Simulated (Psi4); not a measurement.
**TPSS/cc-pVDZ run of BSiN2H5 (SMILES N[SiH]1BN1)**

What is the vertical ionisation energy of BSiN2H5 at TPSS/cc-pVDZ? 

Program for the calculation: Psi4 1.11.

1 further run of the same task is left out (set aside as unsound or not needed). Runs told in other sessions of the task aren't counted.

## Step 1: Starting point

BSiN2H5: 9 atoms, total charge 0, spin state singlet. As SMILES, `N[SiH]1BN1`. Geometry: relaxed at PBE0-D4/def2-TZVP. This is one conformer, not always the lowest.

Bond lengths: N1–Si2 1.702 Å, Si2–B3 1.914 Å, Si2–N4 1.755 Å, B3–N4 1.389 Å, N1–H5 1.006 Å, N1–H6 1.005 Å, Si2–H7 1.482 Å, B3–H8 1.190 Å, N4–H9 1.011 Å. Some angles: N1–Si2–B3 127.2°, N1–Si2–N4 121.8°, B3–Si2–N4 44.2°, Si2–B3–N4 61.8°, Si2–N4–B3 74.0°, N1–Si2–H7 105.5°, B3–Si2–H7 127.1°, N4–Si2–H7 113.4°, Si2–N1–H5 122.6°, Si2–N1–H6 123.2°.

## Step 2: Energy and forces at TPSS/cc-pVDZ

Input file calc.inp:

```
memory 2200 mb

molecule {
  0 1
  N     -0.637800     1.588100     0.218200
  Si     0.258900     0.175500     0.530500
  B     -0.233900    -1.625800     0.110200
  N      0.650500    -0.971600    -0.738400
  H     -0.221300     2.503300     0.212900
  H     -1.561800     1.577300    -0.177300
  H      1.441200     0.620900     1.305200
  H     -0.741300    -2.702400     0.114400
  H      1.134000    -1.211600    -1.592900
  symmetry c1
  no_reorient
  no_com
}

set {
  reference            rks
  puream               true
  e_convergence        1e-09
  d_convergence        1e-08
  scf_type             pk
  dft_radial_points    99
  dft_spherical_points 590
}

e_tot, wfn = gradient('tpss/cc-pVDZ', return_wfn=True)
oeprop(wfn, 'MULLIKEN_CHARGES', 'LOWDIN_CHARGES', 'QUADRUPOLE')
```

The run is started by

```
psi4 calc.inp calc.out -n 1
```

calc.out:

```text
[...]
  Running in c1 symmetry.
[...]
  Nuclear repulsion =  149.962674332369971
[...]
  Multiplicity = 1
[...]
  Nalpha       = 19
  Nbeta        = 19
[...]
    Number of basis functions: 85
[...]
   @RKS iter   1:  -426.36843477339079    1.38136e-01   1.28924e-02 DIIS/ADIIS
[...]
   @RKS iter  13:  -426.92564583762078   -9.09495e-13   1.33499e-09 DIIS
[...]
    Orbital Energies [Eh]
    ---------------------
    Doubly Occupied:
       1A    -65.700033     2A    -14.103166     3A    -14.093416
       4A     -6.587816     5A     -5.118800     6A     -3.496190
       7A     -3.493758     8A     -3.491827     9A     -0.803677
      10A     -0.782918    11A     -0.526929    12A     -0.454890
      13A     -0.440676    14A     -0.386688    15A     -0.342947
      16A     -0.300608    17A     -0.263553    18A     -0.236109
      19A     -0.195201
[...]
  @RKS Final Energy:  -426.92564583762078
   => Energetics <=
    Nuclear Repulsion Energy =            149.9626743323699714
    One-Electron Energy =                -884.2308604255514410
    Two-Electron Energy =                 348.1731689685925062
    DFT Exchange-Correlation Energy =     -40.8306287130317855
    Empirical Dispersion Energy =           0.0000000000000000
    VV10 Nonlocal Energy =                  0.0000000000000000
    Total Energy =                       -426.9256458376207775
[...]
  -Total Gradient:
     Atom            X                  Y                   Z
    ------   -----------------  -----------------  -----------------
       1        0.003329768285    -0.004338430271    -0.002687765634
       2       -0.002854927771    -0.002653807538    -0.018998531744
       3        0.005818898467     0.007397818620    -0.003655889970
       4       -0.005827387649     0.005827169145     0.011306398181
       5       -0.004563819322    -0.011564137680     0.001009740940
       6        0.011105037282    -0.000611496391     0.004946464715
       7       -0.003306221714    -0.001583188342    -0.002127017852
       8        0.002082456361     0.003998153217    -0.000406174272
       9       -0.005776103335     0.003531656778     0.010622225517
[...]
 Multipole Moments:
 ------------------------------------------------------------------------------------
     Multipole            Electronic (a.u.)      Nuclear  (a.u.)        Total (a.u.)
 ------------------------------------------------------------------------------------
 L = 1.  Multiply by 2.5417464519 to convert [e a0] to [Debye]
 Dipole X            :         -4.8517661            4.9034614            0.0516952
 Dipole Y            :          1.6899136           -1.0752542            0.6146594
 Dipole Z            :         -8.5713056            7.9347710           -0.6365346
 Magnitude           :                                                    0.8863717
 L = 2.  Multiply by 1.3450342976 to convert [e a0^2] to [Debye ang]
 Quadrupole XX       :        -70.5148023           47.9317630          -22.5830392
 Quadrupole XY       :         35.7232252          -37.3895955           -1.6663703
[...]
```

It took 65 s on 1 thread of Intel Xeon Platinum 8488C (Sapphire Rapids), shared host; peak memory 1.3 GiB.

## Step 3: The doublet cation at the same level

Input file bh5n2si.xyz:

```xyz
9
BH5N2Si
N     -0.637800     1.588100     0.218200
Si     0.258900     0.175500     0.530500
B     -0.233900    -1.625800     0.110200
N      0.650500    -0.971600    -0.738400
H     -0.221300     2.503300     0.212900
H     -1.561800     1.577300    -0.177300
H      1.441200     0.620900     1.305200
H     -0.741300    -2.702400     0.114400
H      1.134000    -1.211600    -1.592900
```

Input file run.py:

```python
import numpy as np
from ase.calculators.psi4 import Psi4
from ase.io import read

atoms = read('bh5n2si.xyz')
calc = Psi4(atoms=atoms, method='tpss', basis='cc-pVDZ', memory='2200MB', num_threads=1, charge=1, multiplicity=2, label='bh5n2si', reference='uks')
calc.psi4.set_options({'puream': True, 'e_convergence': 1e-09, 'd_convergence': 1e-08, 'scf_type': 'pk', 'dft_radial_points': 99, 'dft_spherical_points': 590, 'maxiter': 100})
atoms.calc = calc

forces = atoms.get_forces()
print(f'energy: {atoms.get_potential_energy():.6f} eV')
print('forces / eV A^-1')
print(np.round(forces, 5))
```

The run is started by

```
python run.py
```

bh5n2si.dat:

```text
[...]
  Running in c1 symmetry.
[...]
  Nuclear repulsion =  149.962674332369971
[...]
  Multiplicity = 2
[...]
  Nalpha       = 19
  Nbeta        = 18
[...]
    Number of basis functions: 85
[...]
   @UKS iter   1:  -426.18111727630981    3.25453e-01   1.17013e-02 DIIS/ADIIS
[...]
   @UKS iter  17:  -426.61671792676776   -1.59162e-12   1.92302e-09 DIIS
[...]
   @S^2 Observed:                7.551979933E-01
[...]
  @UKS Final Energy:  -426.61671792676776
   => Energetics <=
    Nuclear Repulsion Energy =            149.9626743323699714
    One-Electron Energy =                -874.8995962887122460
    Two-Electron Energy =                 338.8269344978760387
    DFT Exchange-Correlation Energy =     -40.5067304683014910
    Empirical Dispersion Energy =           0.0000000000000000
    VV10 Nonlocal Energy =                  0.0000000000000000
    Total Energy =                       -426.6167179267677625
  UHF NO Occupations:
  HONO-2 :   17  A 1.9997610
  HONO-1 :   18  A 1.9980968
[...]
 Multipole Moments:
 ------------------------------------------------------------------------------------
     Multipole            Electronic (a.u.)      Nuclear  (a.u.)        Total (a.u.)
 ------------------------------------------------------------------------------------
 L = 1.  Multiply by 2.5417464519 to convert [e a0] to [Debye]
 Dipole X            :         -0.2643640            0.0213621           -0.2430019
 Dipole Y            :         -2.0533582            2.4761916            0.4228334
 Dipole Z            :          0.2098399           -0.6704448           -0.4606048
 Magnitude           :                                                    0.6708165
[...]
  -Total Gradient:
     Atom            X                  Y                   Z
    ------   -----------------  -----------------  -----------------
       1        0.005259439925     0.011674661672     0.009360833747
       2       -0.039529602339    -0.047087072271    -0.021656004095
       3       -0.011481459482     0.034868047153     0.043859102745
       4        0.033832813949     0.023955822298    -0.030341343177
       5       -0.005042438035    -0.019229764985    -0.011359638524
       6        0.016711845008    -0.002345945565     0.010885764691
       7        0.001868734503     0.003244435437    -0.002809805737
       8        0.006069066851    -0.000211689952    -0.012276521990
       9       -0.007679974706    -0.004864131669     0.014345052005
[...]
```

On the terminal:

```text
energy: -11608.832196 eV
forces / eV A^-1
[[-0.27045 -0.60034 -0.48135]
 [ 2.03269  2.42131  1.1136 ]
 [ 0.5904  -1.79299 -2.25533]
 [-1.73975 -1.23186  1.56021]
 [ 0.25929  0.98883  0.58414]
 [-0.85936  0.12063 -0.55977]
 [-0.09609 -0.16684  0.14449]
 [-0.31208  0.01089  0.63128]
 [ 0.39492  0.25012 -0.73765]]
```

Wall time 1.7 min (1 thread of Intel Xeon Platinum 8488C (Sapphire Rapids), shared host); peak memory 1.3 GiB.

## Step 4: Summary of results

At TPSS/cc-pVDZ:

| quantity | value |
| --- | --- |
| singlet BSiN2H5: total energy | -426.92565 Eh |
| singlet BSiN2H5: dipole moment | 2.25 D |
| singlet BSiN2H5: HOMO energy | -5.31 eV |
| singlet BSiN2H5: LUMO energy | -0.62 eV |
| singlet BSiN2H5: HOMO–LUMO gap | 4.69 eV |
| singlet BSiN2H5: largest force on an atom | 0.997 eV/Å |
| doublet cation: total energy | -426.61672 Eh |
| doublet cation: HOMO energy (highest over α and β) | -12.67 eV |
| doublet cation: LUMO energy (lowest over α and β) | -11.49 eV |
| doublet cation: ⟨S²⟩ | 0.755 |
| doublet cation: largest force on an atom | 3.352 eV/Å |
| vertical ionisation energy (to the doublet cation) | 8.406 eV |

Removing an electron at fixed nuclei costs 8.41 eV (194 kcal/mol). The largest force (singlet BSiN2H5) is 1.00 eV/Å: the shape isn't a stationary point for this species at this level. −ε(HOMO) before ionisation, 5.31 eV, is 3.09 eV below this ionisation energy. Mulliken charges (singlet BSiN2H5) run from -0.24 on N1 to +0.24 on Si2; they depend strongly on the basis.
